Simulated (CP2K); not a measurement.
# AlNH2Cl2 (SMILES [NH2][Al]([Cl])[Cl]), run twice

Aim: the energy of AlNH2Cl2 at MNDOD (irac yes).

The calculation is run with CP2K 2026.2.

1 further run of the same task is left out (it didn't finish).

## Step 1: The system as given

AlNH2Cl2: 6 atoms, total charge 0, spin state singlet. As SMILES, `[NH2][Al]([Cl])[Cl]`. The coordinates come from a PBE0-D4/def2-TZVP relaxation.

Bond lengths: N1–Al2 1.747 Å, Al2–Cl3 2.082 Å, Al2–Cl4 2.082 Å, N1–H5 1.006 Å, N1–H6 1.006 Å. Angles: N1–Al2–Cl3 120.1°, N1–Al2–Cl4 120.1°, Cl3–Al2–Cl4 119.9°, Al2–N1–H5 124.4°, Al2–N1–H6 124.4°, H5–N1–H6 111.2°.

## Step 2: First attempt

File run.inp:

```
&GLOBAL
   PROJECT run
   RUN_TYPE ENERGY
   PRINT_LEVEL MEDIUM
&END GLOBAL

&FORCE_EVAL
   METHOD QS
   &DFT
      &QS
         METHOD MNDOD
         EPS_DEFAULT 1.0E-10
         &SE
            &COULOMB
               CUTOFF [angstrom] 50
               RC_RANGE [angstrom] 0
            &END COULOMB
            &EXCHANGE
               CUTOFF [angstrom] 50
               RC_RANGE [angstrom] 0
            &END EXCHANGE
         &END SE
      &END QS
      &POISSON
         PERIODIC NONE
         POISSON_SOLVER ANALYTIC
      &END POISSON
      &SCF
         SCF_GUESS ATOMIC
         EPS_SCF 1.0E-06
         MAX_SCF 40
         &OT
            MINIMIZER DIIS
            PRECONDITIONER FULL_ALL
         &END OT
         &OUTER_SCF
            EPS_SCF 1.0E-06
            MAX_SCF 8
         &END OUTER_SCF
      &END SCF
      &PRINT
         &MOMENTS
            PERIODIC F
            REFERENCE COM
            MAX_MOMENT 1
         &END MOMENTS
         &MO_CUBES
            NLUMO 1
            NHOMO -1
            WRITE_CUBE F
         &END MO_CUBES
         &HIRSHFELD OFF
         &END HIRSHFELD
      &END PRINT
   &END DFT
   &SUBSYS
      &CELL
         ABC [Ang] 14.6 15.7 14.4
         PERIODIC NONE
      &END CELL
      &COORD
         N     -0.150800     1.005400    -0.089000
         Al     0.116500    -0.715300     0.048700
         Cl     1.566400    -1.444300     1.352800
         Cl    -1.014300    -2.040600    -1.091200
         H      0.356900     1.702800     0.429400
         H     -0.832500     1.427900    -0.697000
      &END COORD
      &TOPOLOGY
         &CENTER_COORDINATES
         &END CENTER_COORDINATES
      &END TOPOLOGY
   &END SUBSYS
&END FORCE_EVAL
```

Launch:

```bash
$ OMP_NUM_THREADS=1 cp2k.psmp run.inp > run.out
```

The log of the run:

```text
*******************************************************************************
 *   ___                                                                       *
 *  /   \                                                                      *
 * [ABORT]                                                                     *
 *  \___/                            Unknown unit: Ang                         *
 *    |                                                                        *
 *  O/|                                                                        *
 * /| |                                                                        *
 * / \                                                   common/cp_units.F:384 *
 *******************************************************************************

 ===== Routine Calling Stack =====

            6 val_create_parsing
            5 section_vals_parse
            4 section_vals_parse
            3 section_vals_parse
            2 section_vals_parse
            1 read_input
```

It took 1.1 s on 1 thread of Intel Xeon Platinum 8375C at 2.90GHz (Ice Lake), shared host; peak memory 0.16 GiB.

## Step 3: What went wrong

The program refused the input.

The telling line is `\___/                            Unknown unit: Ang`. What is wrong: the input holds a word that the program doesn't know.

## Step 4: Try two

File mol.inp:

```
&force_eval
   method Quickstep
   &dft
      ! Quickstep
      &qs
         method MNDOD
         eps_default 1.0E-10
         &se
            &coulomb
               cutoff [angstrom] 50
               rc_range [angstrom] 0
            &end coulomb
            &exchange
               cutoff [angstrom] 50
               rc_range [angstrom] 0
            &end exchange
         &end se
      &end qs
      &poisson
         periodic NONE
         poisson_solver ANALYTIC
      &end poisson
      &scf
         scf_guess ATOMIC
         eps_scf 1.0E-06
         max_scf 40
         &ot
            minimizer DIIS
            preconditioner FULL_ALL
            algorithm IRAC
         &end ot
         &outer_scf
            eps_scf 1.0E-06
            max_scf 8
         &end outer_scf
      &end scf
      ! extra output
      &print
         &moments
            periodic F
            reference COM
            max_moment 1
         &end moments
         &mo_cubes
            nlumo 1
            nhomo -1
            write_cube F
         &end mo_cubes
         &hirshfeld OFF
         &end hirshfeld
      &end print
   &end dft
   ! atoms, cell and kinds
   &subsys
      &cell
         abc 14.6 15.7 14.4
         periodic NONE
      &end cell
      &coord
         N     -0.150800     1.005400    -0.089000
         Al     0.116500    -0.715300     0.048700
         Cl     1.566400    -1.444300     1.352800
         Cl    -1.014300    -2.040600    -1.091200
         H      0.356900     1.702800     0.429400
         H     -0.832500     1.427900    -0.697000
      &end coord
      &topology
         &center_coordinates
         &end center_coordinates
      &end topology
   &end subsys
&end force_eval
&global
   project mol
   run_type ENERGY
   print_level MEDIUM
&end global
```

Launch:

```bash
$ OMP_NUM_THREADS=1 cp2k.psmp mol.inp > mol.out
```

The log of the run:

```text
CP2K| version string:                                       CP2K version 2026.2
[...]
 GLOBAL| Method name                                                        CP2K
[...]
 GLOBAL| Run type                                                         ENERGY
[...]
                             - Atoms:                                          6
[...]
                             - Spherical basis functions:                     33
[...]
 Number of electrons:                                                         24
[...]
     1 OT DIIS     0.15E+00    0.0     0.30597793       -26.2546123377 -2.63E+01
[...]
    23 OT DIIS     0.15E+00    0.0     0.00000078       -30.0963771696 -1.49E-11
  *** SCF run converged in    23 steps ***
  Core-core repulsion energy [eV]:                           1088.56616750756029
  Core Hamiltonian energy [eV]:                             -1363.35170341788762
  Two-electron integral energy [eV]:                        -1088.35707188773176
  Electronic energy [eV]:                                   -1907.53023936175350
  Total energy [eV]:                                         -818.96407185419309
  Atomic reference energy [eV]:                               813.81564502843878
  Heat of formation [kcal/mol]:                              -118.72555248094287
[...]
 SE_DIPOLE| Moment [Debye]          0.30764024      -1.98153878       0.15807852
 SE_DIPOLE| Derivative [a.u.]       0.00000000       0.00000000       0.00000000
 *** WARNING in qs_scf_post_se.F:140 :: Printing of MO cube files not ***
 *** implemented for Semi-Empirical method.                           ***
 ENERGY| Total FORCE_EVAL ( QS ) energy [hartree]            -30.096377169618748
[...]
```

Wall time 1.2 s (1 thread of Intel Xeon Platinum 8375C at 2.90GHz (Ice Lake), shared host); peak memory 0.19 GiB.

## Step 5: What came out

At MNDOD (irac yes):

| quantity | value |
| --- | --- |
| total energy | -30.09638 Eh |
| dipole moment | 2.01 D |
| heat of formation | -118.7 kcal/mol |
